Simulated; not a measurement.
# A bilayer of two HfS₂ sheets of the 1T type: two sheets slid over each other, part 3 of 4

Aim: map the energy of a bilayer of two HfS₂ sheets of the 1T type (6 atoms in the cell) over two coordinates, and find its wells, ridges and stiffness.

DFT PBE+D3(BJ), scalar-relativistic, plane waves, PAW. The steps go on from the part before.

## 11. Point (1/6, 2/6) of the map's two axes

Input file input.yaml:

```yaml
crystal:
  lattice:
    - [3.6183552003, 0.0, 0.0]
    - [-1.8091776001, 3.1335875233, 0.0]
    - [0.0, 0.0, 23.321828234]
  atoms:
    - { symbol: Hf, position: [0.0, 0.0, 0.2553597856] }
    - { symbol: S, position: [0.3333333333, 0.6666666667, 0.3177672883] }
    - { symbol: S, position: [0.6666666667, 0.3333333333, 0.1929522829] }
    - { symbol: Hf, position: [-0.1666666667, 0.6666666667, 0.5319639203] }
    - { symbol: S, position: [0.1666666667, 1.3333333333, 0.594371423] }
    - { symbol: S, position: [0.5, 1.0, 0.4695564176] }
basis:
  ecutwfc: 420
kpoints:
  mp_grid: { grid: [9, 9, 1] }
hamiltonian:
  xc: pbe
  dispersion: d3bj
scf:
  occupations: { method: gaussian, width: 0.05 }
output:
  forces: true
  eigenvalues: true
  write_density: true
  write_potential: true
  elf: true
  volumetric_format: npy
efield:
  axis: 3
  dipole_correction: true
  ramp_width: 0.04
```

The run is started by

```bash
$ dft run input.yaml --threads 1 --pin off --max-ram 3072MiB --backend cpu --events-out ev --progress --plain --runs-dir out
```

Output:

```text
Warning: RAYON_NUM_THREADS=1 ignored (pool sized by the plan → 1); use --threads N
Engine: dft, aarch64-unknown-linux-gnu
Pseudopotentials: kind: paw
Pseudopotential: Hf, paw, valence charge 26, recommended cutoff 420 eV (normal), Hf.paw
Pseudopotential: S, paw, valence charge 6, recommended cutoff 420 eV (normal), S.paw
Functional definition: PBE
  parameter kappa = 0.804
  parameter beta = 0.06672455060314922
  exchange = pbe_x(kappa = kappa, mu = beta*pi^2/3)
  correlation = pbe_c(beta = beta)
Crystal: 6 atoms, lattice volume = 264.433 Å³
Basis set: ecut = 420 eV, 5093 PW (Γ), exchange–correlation on 50×50×320 points (8 copies of the dense FFT grid, shifted against one another)
Bands: 46, of which v1, the nominal top of the filled ones, is band 38 counted from 1 (37 counted from 0)
Symmetry: 2 space group operations
k-points: 25 of 81 (time reversal used)
Non-local potential: Hf, projectors of the file, l = 0: 3, l = 1: 2, l = 2: 2, l = 3: 3
Non-local potential: S, projectors of the file, l = 0: 2, l = 1: 2, l = 2: 2
PAW form: soft (Blöchl's): semilocal exchange-correlation on the pseudo side does not see the compensation charge
PAW one-centre angular grid: Hf, 590 points (default); XC on 64 Gauss nodes
PAW one-centre angular grid: S, 110 points (default); XC on 64 Gauss nodes
Initial density: superposition of atomic densities (neutral atoms: chi_scale 0, normalization atom), corrected by the library's trained network
Initial wavefunctions: pseudopotential atomic-orbital guess
Functional: x = pbe(κ = 0.804, μ = 0.2195149727645171), c = pbe(β = 0.06672455060314922)
SCF iter   1: F=—  HF=-35061.964690 eV  |F-HF|=—  |Δ(HF+E_count)|=         —  Δρ=1.11e-3  dr2=4.39e-3  ethr=1.77e-3  p=0.000 e·Å  D=1.20e-6 V/Å  ΔV_dip=-0.00 eV  dr2_dipole=4.26e-9  V_vac-E_F(+/−)=5.72/5.72 eV  ⟨swp⟩=7.3  Hψ=4720  notcnv=0  defer=4
efield: sawtooth ramp at fractional position 0.8737 (placed from the atoms, in the widest stretch of the axis that holds none; the zero of the levels goes with the place), width 0.0400; the density the first Hamiltonian is built on has a dipole p = 0.000 e·Å; the dipole correction subtracts the counter field D = 1.20e-6 V/Å, which shifts the + side's vacuum level by -0.00 eV against the − side's; the planar-averaged density in the ramp window peaks in size at 6.5e-5 e/Å³
preconditioner: auto → Resta (q_TF=auto, 2.216 Å⁻¹)  ε∞=3.3  [insulator: Δε(μ)=1.162 eV  Ē_g=11.709 eV  σ=0.050 eV  W_gap=1.00  n_scr=58 (ndim 8)  ℏωp=17.7 eV  f_vac=0.499  D(μ)=0.00/eV (n_scr^D=0)  ε∞_Penn≈3.3  vacuum switching on, ρ_ref=9.9e-3 e/Å³]
SCF iter   2: F=—  HF=-35061.964563 eV  |F-HF|=—  |Δ(HF+E_count)|=   1.27e-4  Δρ=6.45e-4  dr2=9.17e-4  ethr=5.77e-6  p=-0.000 e·Å  D=-1.18e-5 V/Å  ΔV_dip=0.00 eV  dr2_dipole=1.59e-8  V_vac-E_F(+/−)=5.73/5.73 eV  ⟨swp⟩=3.0  Hψ=2690  notcnv=0  defer=31
SCF iter   3: F=—  HF=-35061.965134 eV  |F-HF|=—  |Δ(HF+E_count)|=   5.71e-4  Δρ=2.83e-4  dr2=3.41e-4  ethr=1.21e-6  p=0.000 e·Å  D=1.61e-5 V/Å  ΔV_dip=-0.00 eV  dr2_dipole=1.51e-8  V_vac-E_F(+/−)=5.74/5.74 eV  ⟨swp⟩=2.0  Hψ=1412  notcnv=0  defer=31
SCF iter   4: F=—  HF=-35061.965398 eV  |F-HF|=—  |Δ(HF+E_count)|=   2.64e-4  Δρ=7.07e-5  dr2=5.84e-5  ethr=4.49e-7  p=-0.000 e·Å  D=-9.76e-6 V/Å  ΔV_dip=0.00 eV  dr2_dipole=7.19e-9  V_vac-E_F(+/−)=5.74/5.74 eV  ⟨swp⟩=2.2  Hψ=1408  notcnv=0  defer=31
SCF iter   5: F=—  HF=-35061.965576 eV  |F-HF|=—  |Δ(HF+E_count)|=   1.77e-4  Δρ=3.11e-5  dr2=5.04e-6  ethr=7.68e-8  p=0.000 e·Å  D=3.15e-6 V/Å  ΔV_dip=-0.00 eV  dr2_dipole=8.83e-10  V_vac-E_F(+/−)=5.75/5.75 eV  ⟨swp⟩=2.0  Hψ=1452  notcnv=0  defer=31
SCF iter   6: F=—  HF=-35061.965578 eV  |F-HF|=—  |Δ(HF+E_count)|=   2.02e-6  Δρ=1.66e-5  dr2=1.19e-6  ethr=6.63e-9  p=-0.000 e·Å  D=-4.59e-6 V/Å  ΔV_dip=0.00 eV  dr2_dipole=1.51e-9  V_vac-E_F(+/−)=5.75/5.75 eV  ⟨swp⟩=2.6  Hψ=1999  notcnv=0  defer=31
SCF iter   7: F=—  HF=-35061.965578 eV  |F-HF|=—  |Δ(HF+E_count)|=   5.50e-7  Δρ=5.52e-6  dr2=1.37e-7  ethr=1.57e-9  p=0.000 e·Å  D=4.71e-6 V/Å  ΔV_dip=-0.00 eV  dr2_dipole=1.66e-9  V_vac-E_F(+/−)=5.75/5.75 eV  ⟨swp⟩=2.0  Hψ=1904  notcnv=0  defer=31
SCF iter   8: F=-35061.965578 eV  HF=-35061.965578 eV  |F-HF|=1.34e-8  |Δ(HF+E_count)|=   5.20e-8  Δρ=1.81e-6  dr2=1.31e-8  ethr=1.32e-10  p=-0.000 e·Å  D=-1.03e-6 V/Å  ΔV_dip=0.00 eV  dr2_dipole=7.51e-11  V_vac-E_F(+/−)=5.75/5.75 eV  ⟨swp⟩=18.0  Hψ=10002  notcnv=0
SCF 1 converged in 8 iterations: F = -35061.965578 eV  dr2 = 1.31e-8
WARN: The output density's exchange-correlation potential varies sharply where the density is thin. Do not read a vacuum level from v_tot or v_xc, or from such a field of the output density. On a cell that repeats whose density bears no net charge and no dipole along the vacuum's axis use v_es (v_loc + v_h of the components); under efield.dipole_correction with no amplitude use v_es + v_field, which holds any external_charges[].barrier, or the levels of the report's work_function block, which leave it out; under a non-zero efield.amplitude the vacuum is tilted and has no level; on a cell that repeats and bears such a dipole with no correction it is tilted too, and efield.dipole_correction with no amplitude gives each side of its ramp a level where efield: is served; in a cell that repeats whose density bears a net charge (total_charge, or a fill off its count) it is curved and has none; of a slab under crystal.periodic whose density bears no net charge use v_es, which has a level on each side, short of where the two are joined; of another it falls or rises all the way out and has none; of a slab beside external_charges read slab_vacuum_level instead, which it has where they leave it neutral. The grid or the basis barely resolves most such structure, and the values can differ between equally converged runs; as a rule a tighter scf.convergence.dr2_threshold does not remove it. Where the density itself ripples (under the LDA too) a higher basis.ecutwfc lessens it. The files hold the spikes' plane waves up to the density's cutoff. Files: v_tot_of_output_density and the like, and their columns of v_z.tsv (output.write_potential); v_xc_of_output_density and the like, and their columns of v_comp_z.tsv (output.write_potential_components). Measured: with its Gaussian average of σ = 0.25 Å subtracted twice, the exchange-correlation potential is over 0.1 eV at 5 of the grid points where the equally averaged density (valence and model cores) is under 1e-3 e/Å³, and 0.157 eV at the most among them, at an averaged density of 4.8e-9 e/Å³. See output.write_potential in the manual, Limitations
SCF converged after 8 iterations
Free energy (F): -35061.965578 eV
Harris-Foulkes:  -35061.965578 eV  (|F-HF|=1.34e-8)
Internal energy: -35061.965578 eV  (E = F + TS)
E sigma→0 (E₀):  -35061.965578 eV
Fermi energy:    1.994803 eV
Dipole field:    D = 0.000009 V/Å  (p = 0.000013 e·Å, saw-weighted, corrected)
Work function:   Φ+ = 5.7505 eV   Φ− = 5.7507 eV
Levels:          The Fermi level and band energies are counted from a zero that moves with the ramp; work functions are not
--- Per-component energies (eV) ---
  E_band       = -990.853290
  E_kinetic    = 1268.309381
  E_local      = -62194.566744  (includes V_loc(G=0)·N_el)
  E_nonlocal   = -2373.720494
  E_hartree    = 30180.018898
  E_xc         = -987.974554
  E_vxc        = -881.224239  (∫ρ·V_xc dr)
  E_paw        = -16254.818860  (= ΣΔE_a)
  E_vpaw       = 2830.329605  (= ΣTr[D̂ρ^β])
  E_aug_tail   = 0.000004  (compensation charges beyond the density's cutoff)
  E_efield     = 0.000000  (sawtooth field / dipole correction)
  E_vefield    = 0.000000  (∫n·V_field dr)
  E_ewald      = 15302.360668
  E_disp       = -1.573876  (pairwise vdW)
  E_smearing   = -0.000000  (= −TS)
  E_closure    = 0.000000  (closes the sum)
  Σ components = -35061.965578   (vs F -35061.965578, Δ=0.00e0)
--- Forces (eV/Å), atoms counted from 1 ---
  atom   1  Hf    -0.00000000    -0.00003789     0.04248009
  atom   2  S     -0.00000000    -0.01445574     0.03313658
  atom   3  S     -0.00000000    -0.00380964     0.00818999
  atom   4  Hf     0.00000000     0.00003818    -0.04246427
  atom   5  S      0.00000000     0.00380930    -0.00820115
  atom   6  S      0.00000000     0.01445593    -0.03314715
  max |Σ_I F_I| component: 5.91e-6 eV/Å
--- Band table (eV; the first three rows and the last of 25) ---
  k-point 0: bands = ["-60.5166", "-60.5166", "-29.2000", "-29.1999", "-29.0886", "-29.0886", "-29.0877", "-29.0877", "-11.5064", "-11.4600", "-10.6762", "-10.6596", "-10.4757", "-10.4756", "-10.4552", "-10.4552", "-10.4552", "-10.4552", "-10.4469", "-10.4469", "-10.4467", "-10.4467", "-10.4354", "-10.4354", "-9.9084", "-9.8439", "-2.8969", "-2.5782", "-1.2206", "-1.2179", "-1.2151", "-1.2126", "0.2004", "0.7896", "1.3875", "1.3958", "1.4049", "1.4120", "3.4583", "3.4602", "3.4620", "3.4639", "4.0858", "4.2849", "6.7285", "7.0477"]
  k-point 1: bands = ["-60.5158", "-60.5158", "-29.1954", "-29.1953", "-29.1115", "-29.1115", "-29.0939", "-29.0939", "-11.3712", "-11.3252", "-10.6626", "-10.6472", "-10.4744", "-10.4744", "-10.4536", "-10.4536", "-10.4495", "-10.4493", "-10.4473", "-10.4473", "-10.4463", "-10.4459", "-10.4382", "-10.4382", "-9.9256", "-9.8655", "-2.7363", "-2.4280", "-1.5462", "-1.4697", "-1.1495", "-1.1390", "0.5041", "0.5488", "0.5943", "1.0037", "1.0589", "1.0873", "3.4476", "3.4576", "3.8702", "3.8838", "4.3398", "4.5862", "6.4276", "6.5707"]
  k-point 2: bands = ["-60.5138", "-60.5138", "-29.1844", "-29.1844", "-29.1705", "-29.1704", "-29.1074", "-29.1074", "-11.0291", "-10.9870", "-10.6245", "-10.6122", "-10.4712", "-10.4712", "-10.4523", "-10.4523", "-10.4498", "-10.4498", "-10.4487", "-10.4487", "-10.4441", "-10.4441", "-10.4096", "-10.4056", "-9.9683", "-9.9192", "-2.3698", "-2.1644", "-1.9267", "-1.7718", "-1.0105", "-0.9939", "-0.7990", "-0.7419", "0.5718", "0.6043", "0.7617", "1.0196", "3.1069", "3.1576", "4.5768", "4.5980", "4.8320", "5.0911", "6.2483", "6.5334"]
  k-point 24: bands = ["-60.5106", "-60.5105", "-29.2419", "-29.2419", "-29.1656", "-29.1655", "-29.1540", "-29.1540", "-10.6349", "-10.6201", "-10.5527", "-10.5450", "-10.4658", "-10.4658", "-10.4588", "-10.4588", "-10.4540", "-10.4540", "-10.4511", "-10.4511", "-10.4410", "-10.4410", "-10.1146", "-10.0790", "-10.0284", "-9.9933", "-2.4782", "-2.4419", "-2.1144", "-1.9889", "-1.2579", "-1.1175", "-0.9271", "-0.7852", "-0.6429", "-0.6421", "0.2749", "0.5063", "3.8824", "3.9919", "4.2193", "4.4230", "5.6367", "5.6497", "6.5347", "6.6112"]
```

Run time: 36 s. Hardware: 1 thread of Arm Neoverse V1, shared host; peak memory 0.53 GiB.

Read from this run: gap on the mesh 1.17 eV; ionisation potential 6.33 eV; electron affinity 5.16 eV.

Plane-averaged electrostatic potential energy of an electron across the slab, counted from the valence-band top:

(z (Å), V (eV)): (0.00, 6.33), (0.29, 6.33), (0.87, 6.33), (1.17, 6.33), (1.75, 6.33), (2.04, 6.32), (2.33, 6.29), (2.92, 6.07), (3.21, 5.66), (3.50, 4.63), (4.08, -2.11), (4.37, -4.37), (4.96, -5.89), (5.25, -6.30), (5.54, -8.47), (6.12, -9.78), (6.41, -8.16), (7.00, -5.90), (7.29, -5.37), (7.58, -4.16), (8.16, 2.45), (8.45, 4.81), (9.04, 5.99), (9.33, 5.99), (9.62, 5.68), (10.20, 2.40), (10.49, -1.68), (10.79, -4.19), (11.37, -5.90), (11.66, -6.15), (12.24, -9.79), (12.54, -9.87), (12.83, -8.44), (13.41, -5.89), (13.70, -5.48), (14.28, -2.06), (14.58, 1.99), (14.87, 4.66), (15.45, 6.07), (15.74, 6.23), (16.33, 6.32), (16.62, 6.33), (16.91, 6.33), (17.49, 6.33), (17.78, 6.33), (18.07, 6.33), (18.66, 6.33), (18.95, 6.33), (19.53, 6.33), (19.82, 6.33)

The maps below are laid out on this run's own conventional cell (a, b, c = 6.267, 3.618, 23.322 Å).

Density in a lattice plane of the grid's cell (edges 6.27 and 23.32 Å, at 0.000 of the third edge), which holds Hf and S.

Values in e/Å³, 12 rows by 6 columns:
```
 0.00  0.00  0.00  0.00  0.00  0.00
 0.00  0.00  0.00  0.00  0.00  0.00
 0.00  0.00  0.00  0.00  0.00  0.00
 0.01  0.04  0.01  0.00  0.00  0.00
 0.54  0.52  0.44  0.05  0.11  0.18
 0.16  0.06  0.30  1.02  0.48  3.14
 0.01  0.01  0.05  0.21  0.05  0.01
 0.05  0.38  0.92  0.33  0.03  0.06
33.14  0.53  0.14  0.16  0.25  0.59
 0.03  0.04  0.02  0.22  1.13  0.25
 0.00  0.00  0.00  0.00  0.00  0.00
 0.00  0.00  0.00  0.00  0.00  0.00
```
Columns run along the first of these edges and rows up along the second, over one cell in 6 and 12 even steps from the bottom left corner. Atoms in the plane (fractional): Hf at (0.00, 0.26), S at (0.33, 0.32), S at (0.67, 0.19), Hf at (0.83, 0.53), S at (0.17, 0.59), S at (0.50, 0.47).

ELF in the same plane.

Values, 12 rows by 6 columns:
```
0.00 0.00 0.00 0.00 0.00 0.00
0.00 0.00 0.00 0.00 0.00 0.00
0.00 0.00 0.00 0.00 0.00 0.00
0.23 0.64 0.23 0.00 0.00 0.00
0.81 0.08 0.77 0.04 0.10 0.05
0.06 0.06 0.65 0.75 0.44 0.64
0.01 0.00 0.22 0.83 0.45 0.01
0.05 0.83 0.46 0.78 0.02 0.08
0.78 0.17 0.34 0.23 0.59 0.21
0.04 0.05 0.01 0.76 0.89 0.79
0.00 0.00 0.00 0.01 0.10 0.01
0.00 0.00 0.00 0.00 0.00 0.00
```
Columns run along the first of these edges and rows up along the second, over one cell in 6 and 12 even steps from the bottom left corner. Atoms in the plane (fractional): Hf at (0.00, 0.26), S at (0.33, 0.32), S at (0.67, 0.19), Hf at (0.83, 0.53), S at (0.17, 0.59), S at (0.50, 0.47).

Both are smooth fields of the valence electrons: close to the nuclei they are not physical.

Maxima of ELF outside the ion cores: 0.92 beside S, off the lines to its neighbours, 0.9 Å from S.

(Part 3 of 4 ends here.)
